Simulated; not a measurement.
# Si2As: what a guessed cell relaxes into

The task: take a trial cell of Si2As to zero force and stress, then test the end with a random kick.

Method: DFT PBE, scalar-relativistic, plane waves, PAW.

## 1. The starting structure

It takes space group P4/nmm (No. 129, tetragonal). The conventional cell has a = 3.232 Å, b = 3.232 Å, c = 9.416 Å, α = 90.00°, β = 90.00°, γ = 90.00°. Around Si (site symmetry 4mm) lie 4 As at 2.56 Å and 4 Si at 2.77 Å. Si (site symmetry 4mm) is surrounded by 9 Si at 2.71 to 3.03 Å and 1 As at 2.72 Å. Around As (site symmetry 4mm) lie 5 Si at 2.56 to 2.72 Å.

Coordinates:

```
Si As
1.0
     3.23223    0.00000    0.00000
     0.00000    3.23223    0.00000
     0.00000    0.00000    9.41610
Si As
4 2
Direct
  0.50000 0.00000 0.75530
  0.00000 0.50000 0.24470
  0.50000 0.00000 0.07760
  0.00000 0.50000 0.92240
  0.50000 0.00000 0.36650
  0.00000 0.50000 0.63350
```

The cell is invented: species swapped into a database cell of Ta2Se (P4/nmm, No. 129), with Si on the Ta sites and As on the Se sites. Its size is a rough estimate.

## 2. A first look at the guess

input.yaml

```yaml
crystal:
  lattice:
    - [3.23223471, 0.0, 0.0]
    - [0.0, 3.23223471, 0.0]
    - [0.0, 0.0, 9.41609805]
  atoms:
    - { symbol: Si, position: [0.5, 0.0, 0.75529999] }
    - { symbol: Si, position: [0.0, 0.5, 0.24470001] }
    - { symbol: Si, position: [0.5, 0.0, 0.0776] }
    - { symbol: Si, position: [0.0, 0.5, 0.9224] }
    - { symbol: As, position: [0.5, 0.0, 0.36649999] }
    - { symbol: As, position: [0.0, 0.5, 0.63350001] }
basis:
  ecutwfc: 420
kpoints:
  mp_grid: { grid: [6, 6, 2] }
hamiltonian:
  xc: pbe
scf:
  occupations: { method: gaussian, width: 0.1 }
  lower_state_search: "off"
output:
  forces: true
  stress: true
  eigenvalues: true
```

Launch:

```
$ dft run input.yaml --threads 1 --pin off --max-ram 2560MiB --backend cpu --events-out ev --progress --plain --runs-dir out
```

Output, shortened:

```text
[...]
SCF converged after 7 iterations
Free energy (F): -12252.704795 eV
[...]
E sigma→0 (E₀):  -12252.698547 eV
Entropy (-TS):   -0.012495 eV (-2.082 meV/atom)
Fermi energy:    10.766853 eV
[...]
--- Forces (eV/Å), atoms counted from 1 ---
  atom   1  Si    -0.00000000     0.00000000     0.52811224
  atom   2  Si     0.00000000     0.00000000    -0.52811224
  atom   3  Si     0.00000000     0.00000000    -0.13298725
  atom   4  Si    -0.00000000     0.00000000     0.13298725
  atom   5  As    -0.00000000     0.00000000     0.16024940
  atom   6  As     0.00000000     0.00000000    -0.16024940
[...]
--- Stress (GPa, compression-positive) ---
        5.369085       0.000000      -0.000000
        0.000000       5.369085       0.000000
       -0.000000       0.000000       0.581777
  P = ⅓ Tr σ = 3.7733 GPa (37.733 kbar)
--- Band table (eV; the first three rows and the last of 20) ---
[...]
```

It took 1.7 s on 1 thread of Intel Xeon 6975P-C (Granite Rapids), shared host; peak memory 0.41 GiB.

Read-out: pressure 3.8 GPa, largest force 0.53 eV/Å, gap on this mesh none (metal). A guess like this is first relaxed loosely on the coarse mesh.

## 3. Coarse relaxation

Changes to input.yaml since step 2:

```diff
@@ -25 +25,6 @@
   eigenvalues: true
+relax:
+  adjacent_minimum: "off"
+  f_tol: 0.04
+  max_steps: 70
+  cell: { stress_tol: 0.4 }
```

Launch:

```
$ dft run input.yaml --threads 1 --pin off --max-ram 2560MiB --backend cpu --events-out ev --progress --plain --runs-dir out
```

Output:

```text
Warning: RAYON_NUM_THREADS=1 ignored (pool sized by the plan → 1); use --threads N
Engine: dft, x86_64-unknown-linux-gnu
Pseudopotentials: kind: paw
Pseudopotential: Si, paw, valence charge 4, recommended cutoff 420 eV (normal), Si.paw
Pseudopotential: As, paw, valence charge 15, recommended cutoff 420 eV (normal), As.paw
Functional definition: PBE
  parameter kappa = 0.804
  parameter beta = 0.06672455060314922
  exchange = pbe_x(kappa = kappa, mu = beta*pi^2/3)
  correlation = pbe_c(beta = beta)
Crystal: 6 atoms, lattice volume = 98.373 Å³
Basis set: ecut = 420 eV, 1935 PW (Γ), exchange–correlation on 48×48×128 points (8 copies of the dense FFT grid, shifted against one another)
Bands: 29, of which v1, the nominal top of the filled ones, is band 23 counted from 1 (22 counted from 0)
Symmetry: 16 space group operations
Space group: P4/nmm (ITA 129), of the structure as read, at distance tolerance 4.6e-5 Å
k-points: 20 of 72
Non-local potential: Si, projectors of the file, l = 0: 2, l = 1: 2, l = 2: 2
Non-local potential: As, projectors of the file, l = 0: 2, l = 1: 2, l = 2: 3, l = 3: 1
PAW form: soft (Blöchl's): semilocal exchange-correlation on the pseudo side does not see the compensation charge
PAW one-centre angular grid: Si, 110 points (default); XC on 64 Gauss nodes
PAW one-centre angular grid: As, 590 points (default); XC on 64 Gauss nodes
Initial density: superposition of atomic densities (neutral atoms: chi_scale 0, normalization atom), corrected by the library's trained network
Initial wavefunctions: pseudopotential atomic-orbital guess
Functional: x = pbe(κ = 0.804, μ = 0.2195149727645171), c = pbe(β = 0.06672455060314922)
SCF iter   1: F=—  HF=-12252.710318 eV  |F-HF|=—  |Δ(HF+E_count)|=         —  Δρ=3.91e-3  dr2=4.66e-2  ethr=1.77e-3  ⟨swp⟩=6.0  Hψ=2624  notcnv=0
preconditioner: auto → Kerker (q_TF=auto, 2.404 Å⁻¹)  [metal: Δε(μ)=0.070 eV  Ē_g=8.145 eV  σ=0.100 eV  W_gap=0.34  n_scr=26 (ndim 8)  ℏωp=19.1 eV  f_vac=0.000  D(μ)=2.42/eV (n_scr^D=18)]
SCF iter   2: F=—  HF=-12252.706732 eV  |F-HF|=—  |Δ(HF+E_count)|=   3.59e-3  Δρ=2.39e-3  dr2=2.03e-2  ethr=1.01e-4  ⟨swp⟩=1.1  Hψ=741  notcnv=0
SCF iter   3: F=—  HF=-12252.704884 eV  |F-HF|=—  |Δ(HF+E_count)|=   1.85e-3  Δρ=4.01e-4  dr2=2.36e-4  ethr=4.41e-5  ⟨swp⟩=2.0  Hψ=628  notcnv=0
SCF iter   4: F=—  HF=-12252.704827 eV  |F-HF|=—  |Δ(HF+E_count)|=   5.73e-5  Δρ=1.73e-4  dr2=1.37e-4  ethr=5.14e-7  ⟨swp⟩=2.0  Hψ=1014  notcnv=0
SCF iter   5: F=—  HF=-12252.704797 eV  |F-HF|=—  |Δ(HF+E_count)|=   2.98e-5  Δρ=7.99e-5  dr2=3.06e-5  ethr=2.99e-7  ⟨swp⟩=2.0  Hψ=782  notcnv=0
SCF iter   6: F=—  HF=-12252.704795 eV  |F-HF|=—  |Δ(HF+E_count)|=   1.79e-6  Δρ=2.31e-5  dr2=1.18e-6  ethr=6.65e-8  ⟨swp⟩=2.0  Hψ=631  notcnv=0
SCF iter   7: F=-12252.704795 eV  HF=-12252.704795 eV  |F-HF|=2.98e-8  |Δ(HF+E_count)|=   1.13e-7  Δρ=4.63e-6  dr2=4.75e-8  ethr=2.17e-10  ⟨swp⟩=6.2  Hψ=2628  notcnv=0
SCF 1 converged in 7 iterations: F = -12252.704795 eV  dr2 = 4.75e-8
relax step   1: F+E_penalty+E_count = -12252.70479488 eV  Δ(F+E_penalty+E_count) = +0.000e0 eV  max|allowed force component| = 5.281e-1 eV/Å  Δτ_max = 0.0000 Å  P = +3.773 GPa  Ω = 98.373 Å³  (7 SCF iters, dr2 threshold 1.00e-7 eV, accepted)
Crystal: 6 atoms, lattice volume = 106.002 Å³
Basis set: ecut = 420 eV, 2073 PW (Γ), exchange–correlation on 48×48×128 points (8 copies of the dense FFT grid, shifted against one another)
Initial density: handed on by an earlier stage of this run
Initial wavefunctions: those handed on with the density
iter 1 solved again at ethr=2.56e-4 eV; its pass at ethr=3.10e-3 eV (dr2=1.18e-1 eV) is discarded
SCF iter   1: F=—  HF=-12252.808739 eV  |F-HF|=—  |Δ(HF+E_count)|=         —  Δρ=9.87e-3  dr2=1.20e-1  ethr=2.56e-4  ⟨swp⟩=1.0  Hψ=3314  notcnv=0
preconditioner: auto → Resta (q_TF=auto, 2.374 Å⁻¹)  ε∞=6.4  [insulator: Δε(μ)=0.149 eV  Ē_g=7.931 eV  σ=0.100 eV  W_gap=0.68  n_scr=26 (ndim 8)  ℏωp=18.4 eV  f_vac=0.000  D(μ)=2.75/eV (n_scr^D=18)  ε∞_Penn≈6.4]
SCF iter   2: F=—  HF=-12252.791579 eV  |F-HF|=—  |Δ(HF+E_count)|=   1.72e-2  Δρ=5.31e-3  dr2=2.72e-2  ethr=2.56e-4  ⟨swp⟩=1.9  Hψ=657  notcnv=0
SCF iter   3: F=—  HF=-12252.788426 eV  |F-HF|=—  |Δ(HF+E_count)|=   3.15e-3  Δρ=9.33e-4  dr2=7.63e-4  ethr=5.92e-5  ⟨swp⟩=2.1  Hψ=834  notcnv=0
SCF iter   4: F=—  HF=-12252.788667 eV  |F-HF|=—  |Δ(HF+E_count)|=   2.41e-4  Δρ=2.70e-4  dr2=1.17e-4  ethr=1.66e-6  ⟨swp⟩=2.0  Hψ=1026  notcnv=0
SCF iter   5: F=—  HF=-12252.788604 eV  |F-HF|=—  |Δ(HF+E_count)|=   6.39e-5  Δρ=1.19e-4  dr2=1.85e-5  ethr=2.54e-7  ⟨swp⟩=2.0  Hψ=1042  notcnv=0
SCF iter   6: F=—  HF=-12252.788613 eV  |F-HF|=—  |Δ(HF+E_count)|=   9.79e-6  Δρ=3.37e-5  dr2=1.74e-6  ethr=4.01e-8  ⟨swp⟩=3.0  Hψ=1075  notcnv=0
SCF iter   7: F=-12252.788614 eV  HF=-12252.788614 eV  |F-HF|=5.75e-9  |Δ(HF+E_count)|=   1.05e-6  Δρ=4.64e-6  dr2=2.57e-8  ethr=1.30e-9  ⟨swp⟩=6.2  Hψ=2409  notcnv=0
SCF 2 converged in 7 iterations: F = -12252.788614 eV  dr2 = 2.57e-8
relax step   2: F+E_penalty+E_count = -12252.78861440 eV  Δ(F+E_penalty+E_count) = -8.382e-2 eV  max|allowed force component| = 4.879e-1 eV/Å  Δτ_max = 0.1950 Å  P = -0.155 GPa  Ω = 106.002 Å³  energy of the carried Pulay correction = -1.320e-3 eV  (7 SCF iters, dr2 threshold 6.00e-7 eV, accepted)
Crystal: 6 atoms, lattice volume = 104.092 Å³
iter 1 solved again at ethr=5.85e-5 eV; its pass at ethr=3.10e-3 eV (dr2=2.69e-2 eV) is discarded
SCF iter   1: F=—  HF=-12252.836157 eV  |F-HF|=—  |Δ(HF+E_count)|=         —  Δρ=3.03e-3  dr2=2.75e-2  ethr=5.85e-5  ⟨swp⟩=1.1  Hψ=3120  notcnv=0
preconditioner: auto → Resta (q_TF=auto, 2.381 Å⁻¹)  ε∞=6.4  [insulator: Δε(μ)=0.102 eV  Ē_g=7.967 eV  σ=0.100 eV  W_gap=0.51  n_scr=26 (ndim 8)  ℏωp=18.6 eV  f_vac=0.000  D(μ)=1.49/eV (n_scr^D=4)  ε∞_Penn≈6.4]
SCF iter   2: F=—  HF=-12252.833513 eV  |F-HF|=—  |Δ(HF+E_count)|=   2.64e-3  Δρ=1.57e-3  dr2=2.95e-3  ethr=5.85e-5  ⟨swp⟩=1.9  Hψ=612  notcnv=0
SCF iter   3: F=—  HF=-12252.833248 eV  |F-HF|=—  |Δ(HF+E_count)|=   2.65e-4  Δρ=4.51e-4  dr2=1.44e-4  ethr=6.42e-6  ⟨swp⟩=2.1  Hψ=689  notcnv=0
SCF iter   4: F=—  HF=-12252.833287 eV  |F-HF|=—  |Δ(HF+E_count)|=   3.97e-5  Δρ=8.14e-5  dr2=8.43e-6  ethr=3.14e-7  ⟨swp⟩=2.0  Hψ=1013  notcnv=0
SCF iter   5: F=—  HF=-12252.833276 eV  |F-HF|=—  |Δ(HF+E_count)|=   1.09e-5  Δρ=4.03e-5  dr2=1.56e-6  ethr=1.83e-8  ⟨swp⟩=2.0  Hψ=1041  notcnv=0
SCF iter   6: F=-12252.833277 eV  HF=-12252.833277 eV  |F-HF|=1.87e-8  |Δ(HF+E_count)|=   4.88e-7  Δρ=8.36e-6  dr2=1.04e-7  ethr=1.30e-9  ⟨swp⟩=6.3  Hψ=2593  notcnv=0
SCF 3 converged in 6 iterations: F = -12252.833277 eV  dr2 = 1.04e-7
relax step   3: F+E_penalty+E_count = -12252.83327692 eV  Δ(F+E_penalty+E_count) = -4.466e-2 eV  max|allowed force component| = 2.683e-1 eV/Å  Δτ_max = 0.0601 Å  P = +0.270 GPa  Ω = 104.092 Å³  energy of the carried Pulay correction = -9.990e-4 eV  (6 SCF iters, dr2 threshold 6.00e-7 eV, accepted)
[... 11 lines left out ...]
relax step   4: F+E_penalty+E_count = -12252.84851419 eV  Δ(F+E_penalty+E_count) = -1.524e-2 eV  max|allowed force component| = 1.852e-1 eV/Å  Δτ_max = 0.0513 Å  P = -0.027 GPa  Ω = 104.826 Å³  energy of the carried Pulay correction = -1.123e-3 eV  (6 SCF iters, dr2 threshold 6.00e-7 eV, accepted)
[... 12 lines left out ...]
relax step   5: F+E_penalty+E_count = -12252.85933702 eV  Δ(F+E_penalty+E_count) = -1.082e-2 eV  max|allowed force component| = 5.091e-2 eV/Å  Δτ_max = 0.0392 Å  P = -0.230 GPa  Ω = 104.510 Å³  energy of the carried Pulay correction = -1.070e-3 eV  (6 SCF iters, dr2 threshold 6.00e-7 eV, accepted)
[... 12 lines left out ...]
relax step   6: F+E_penalty+E_count = -12252.86326419 eV  Δ(F+E_penalty+E_count) = -3.927e-3 eV  max|allowed force component| = 5.892e-2 eV/Å  Δτ_max = 0.0298 Å  P = -0.036 GPa  Ω = 103.367 Å³  energy of the carried Pulay correction = -8.756e-4 eV  (6 SCF iters, dr2 threshold 6.00e-7 eV, accepted)
[... 11 lines left out ...]
relax step   7: F+E_penalty+E_count = -12252.86425235 eV  Δ(F+E_penalty+E_count) = -9.882e-4 eV  max|allowed force component| = 2.338e-2 eV/Å  Δτ_max = 0.0106 Å  P = +0.063 GPa  Ω = 103.143 Å³  energy of the carried Pulay correction = -8.372e-4 eV  (6 SCF iters, dr2 threshold 2.17e-7 eV, accepted)
Basis set: ecut = 420 eV, 2033 PW (Γ), exchange–correlation on 48×48×144 points (8 copies of the dense FFT grid, shifted against one another)
Initial wavefunctions: pseudopotential atomic-orbital guess (no wavefunctions were taken with the density)
iter 1 solved again at ethr=5.97e-7 eV; its pass at ethr=3.10e-3 eV (dr2=2.75e-4 eV) is discarded
SCF iter   1: F=—  HF=-12252.865278 eV  |F-HF|=—  |Δ(HF+E_count)|=         —  Δρ=4.08e-5  dr2=1.89e-7  ethr=5.97e-7  ⟨swp⟩=2.7  Hψ=3860  notcnv=0
eigensolver tolerance schedule: the retry pair's looser diagonalisation over-reported the residual by 1453.53 of it (diagonalisation noise at 0.39 of the residual, at the tolerance the schedule requests for it); recorded, not acted on — ethr = c·dr2/N_el stays at c = 1.0e-1
preconditioner: auto → Resta (q_TF=auto, 2.385 Å⁻¹)  ε∞=6.5  [insulator: Δε(μ)=0.125 eV  Ē_g=7.972 eV  σ=0.100 eV  W_gap=0.54  n_scr=26 (ndim 8)  ℏωp=18.6 eV  f_vac=0.000  D(μ)=0.49/eV (n_scr^D=2)  ε∞_Penn≈6.5]
SCF iter   2: F=—  HF=-12252.865315 eV  |F-HF|=—  |Δ(HF+E_count)|=   3.71e-5  Δρ=2.30e-5  dr2=9.35e-8  ethr=4.11e-10  ⟨swp⟩=2.6  Hψ=1095  notcnv=0
SCF iter   3: F=—  HF=-12252.865316 eV  |F-HF|=—  |Δ(HF+E_count)|=   9.70e-7  Δρ=8.25e-6  dr2=1.44e-8  ethr=2.03e-10  ⟨swp⟩=2.2  Hψ=823  notcnv=0
iter 4 did not close the SCF: its close was put off for the readings that it lacked (scf_convergence_deferred on its scf_iter line)
SCF iter   4: F=-12252.865317 eV  HF=-12252.865317 eV  |F-HF|=3.93e-10  |Δ(HF+E_count)|=   1.10e-7  Δρ=6.97e-7  dr2=2.04e-10  ethr=3.13e-11  ⟨swp⟩=2.7  Hψ=980  notcnv=0
iter 5 did not close the SCF: its close was put off for the readings that it lacked (scf_convergence_deferred on its scf_iter line)
SCF iter   5: F=-12252.865317 eV  HF=-12252.865317 eV  |F-HF|=0.00e0  |Δ(HF+E_count)|=  4.26e-10  Δρ=8.16e-8  dr2=8.77e-12  ethr=1.00e-12  ⟨swp⟩=2.0  Hψ=934  notcnv=0
SCF iter   6: F=-12252.865317 eV  HF=-12252.865317 eV  |F-HF|=3.64e-12  |Δ(HF+E_count)|=  3.64e-12  Δρ=2.16e-8  dr2=5.84e-13  ethr=1.00e-12  ⟨swp⟩=1.9  Hψ=1378  notcnv=0
SCF 8 converged in 6 iterations: F = -12252.865317 eV  dr2 = 5.84e-13
relax step   8: F+E_penalty+E_count = -12252.86531657 eV  Δ(F+E_penalty+E_count) = -1.064e-3 eV  max|allowed force component| = 2.335e-2 eV/Å  Δτ_max = 0.0000 Å  P = +0.078 GPa  Ω = 103.143 Å³  stress off target by 7.99e-2 GPa  SCF on the basis re-selected at this cell (its energy is not comparable with the rows above)  (6 SCF iters)
basis re-selected at this cell: Δ(F+E_penalty+E_count) = -1.064e-3 eV, ΔP = +0.015 GPa vs the last step (what re-selecting the basis moved, of the pressure what is left beyond the Pulay correction that the steps carried, after the strain that the cell walked since its last selection, with what the two solves' SCF thresholds leave and, on support functions, any second-order correction that the steps lacked; it is no measure of the basis error at this ecutwfc). The dense FFT grid was sized anew with the basis: this SCF ran on 24×24×72 points, the steps before it on 24×24×64, so part of this shift can come from that change (see relax.cell in the input reference). This SCF's stress stands 7.99e-2 GPa from its target on what of the cell is left free (relax.cell.stress_tol is 4.00e-1 GPa) and its largest allowed force component is 2.33e-2 eV/Å (relax.f_tol is 4.00e-2 eV/Å): within both
SCF converged after 6 iterations
Free energy (F): -12252.865317 eV
Harris-Foulkes:  -12252.865317 eV  (|F-HF|=3.64e-12)
Internal energy: -12252.862871 eV  (E = F + TS)
E sigma→0 (E₀):  -12252.864094 eV
Entropy (-TS):   -0.002446 eV (-0.408 meV/atom)
Fermi energy:    10.117785 eV
--- Per-component energies (eV) ---
  E_band       = -396.675509
  E_kinetic    = 366.783419
  E_local      = -4417.723882  (includes V_loc(G=0)·N_el)
  E_nonlocal   = -1240.134457
  E_hartree    = 2392.063286
  E_xc         = -381.762083
  E_vxc        = -348.711879  (∫ρ·V_xc dr)
  E_paw        = -5717.289700  (= ΣΔE_a)
  E_vpaw       = 458.984656  (= ΣTr[D̂ρ^β])
  E_aug_tail   = 0.000047  (compensation charges beyond the density's cutoff)
  E_ewald      = -3254.799501
  E_smearing   = -0.002446  (= −TS)
  E_closure    = 0.000000  (closes the sum)
  Σ components = -12252.865317   (vs F -12252.865317, Δ=0.00e0)
--- Forces (eV/Å), atoms counted from 1 ---
  atom   1  Si    -0.00000000     0.00000000     0.00131339
  atom   2  Si     0.00000000    -0.00000000    -0.00131339
  atom   3  Si    -0.00000000     0.00000000     0.02334837
  atom   4  Si     0.00000000    -0.00000000    -0.02334837
  atom   5  As     0.00000000    -0.00000000    -0.00096705
  atom   6  As    -0.00000000     0.00000000     0.00096705
  max |Σ_I F_I| component: 3.47e-18 eV/Å
--- Stress (GPa, compression-positive) ---
        0.076301      -0.000000       0.000000
       -0.000000       0.076301       0.000000
        0.000000       0.000000       0.079929
  P = ⅓ Tr σ = 0.0775 GPa (0.775 kbar)
--- Band table (eV; the first three rows and the last of 20) ---
  k-point 0: bands = ["-25.6690", "-25.6684", "-25.6587", "-25.6582", "-25.6433", "-25.6433", "-25.6424", "-25.6421", "-25.6412", "-25.6412", "-4.2591", "-3.5564", "-1.6765", "1.7806", "3.8977", "8.3488", "8.3488", "8.7225", "9.1342", "9.1342", "9.7507", "9.8582", "10.7866", "10.7866", "10.8581", "12.3293", "12.7125", "13.6784", "13.8706"]
  k-point 1: bands = ["-25.6690", "-25.6684", "-25.6587", "-25.6582", "-25.6433", "-25.6433", "-25.6424", "-25.6421", "-25.6412", "-25.6412", "-4.0798", "-3.8660", "-1.2770", "0.9624", "5.3588", "7.1155", "8.4434", "8.4434", "8.9243", "8.9243", "9.2184", "10.0990", "11.0980", "11.0980", "12.2762", "12.3613", "12.3944", "13.3521", "13.3521"]
  k-point 2: bands = ["-25.6665", "-25.6660", "-25.6596", "-25.6591", "-25.6442", "-25.6430", "-25.6426", "-25.6413", "-25.6413", "-25.6408", "-3.9010", "-3.2115", "-1.3342", "2.0306", "4.1955", "5.3297", "6.1628", "7.7170", "8.6936", "9.4721", "9.8803", "10.9026", "10.9210", "11.1070", "11.3112", "11.7838", "13.3444", "14.0738", "14.5400"]
  k-point 19: bands = ["-25.6668", "-25.6668", "-25.6483", "-25.6483", "-25.6473", "-25.6473", "-25.6443", "-25.6443", "-25.6348", "-25.6348", "0.2178", "0.2178", "3.0864", "3.0864", "3.6093", "3.6093", "4.2172", "4.2172", "5.1934", "5.1934", "6.5326", "6.5326", "7.5848", "7.5848", "8.8117", "8.8117", "11.5943", "11.5943", "13.3680"]
--- Relaxed structure (7 steps of the walk, 7 accepted, 1 SCFs on fresh bases) ---
  F+E_penalty+E_count = -12252.86531657 eV   max|allowed force component| = 2.335e-2 eV/Å   (the final SCF, on the basis selected at the relaxed cell)
  cell:  # Å, volume = 103.1428 Å³
    - [3.2771756499369094, 1.3906411822382248e-34, -4.787169085390591e-33]
    - [-5.351861519522866e-34, 3.2771756499369094, -1.3379653798807164e-33]
    - [-1.6499381439287208e-32, -3.897740830975212e-33, 9.603723244188265]
  atoms:
    - { symbol: Si, position: [0.5, -2.7309832681596645e-35, 0.7794565571026819] }
    - { symbol: Si, position: [-2.54481393350781e-34, 0.5, 0.2205434428973181] }
    - { symbol: Si, position: [0.5, 1.1420475485031224e-34, 0.07312792403870627] }
    - { symbol: Si, position: [-4.779206469701078e-34, 0.5, 0.926872075961294] }
    - { symbol: As, position: [0.5, -5.710237742515613e-35, 0.35408061122125134] }
    - { symbol: As, position: [-1.6134117919155758e-35, 0.5, 0.6459193887787484] }
```

It took 17 s on 1 thread of Intel Xeon 6975P-C (Granite Rapids), shared host; peak memory 0.43 GiB.

Relaxation path:

| step | E - E(step 1) (eV/cell) | largest force component (eV/Å) | pressure (GPa) | volume (Å³) |
| --- | --- | --- | --- | --- |
| 1 | 0.0000 | 0.5281 | 3.77 | 98.37 |
| 2 | -0.0838 | 0.4879 | -0.16 | 106.00 |
| 3 | -0.1285 | 0.2683 | 0.27 | 104.09 |
| 4 | -0.1437 | 0.1852 | -0.03 | 104.83 |
| 5 | -0.1545 | 0.0509 | -0.23 | 104.51 |
| 6 | -0.1585 | 0.0589 | -0.04 | 103.37 |
| 7 | -0.1595 | 0.0234 | 0.06 | 103.14 |
| 8 | -0.1605 | 0.0233 | 0.08 | 103.14 |

Step 1 is the start. Step 8 repeats the geometry before it on a plane-wave basis chosen anew for that cell, so its energy need not be comparable with the rows above.

|  | before | after | change |
| --- | --- | --- | --- |
| a (Å) | 3.232 | 3.277 | +1.4 % |
| b (Å) | 3.232 | 3.277 | +1.4 % |
| c (Å) | 9.416 | 9.604 | +2.0 % |
| volume (Å³/atom) | 16.40 | 17.19 | +4.8 % |
| shortest distance (Å) | 2.557 | 2.649 | +3.6 % |
| space group (0.01 Å) | P4/nmm | P4/nmm | same |

Forces and stress were held to the start's 16 operations: a distortion of lower symmetry was not tested.

(Continued in part 2 of 4.)
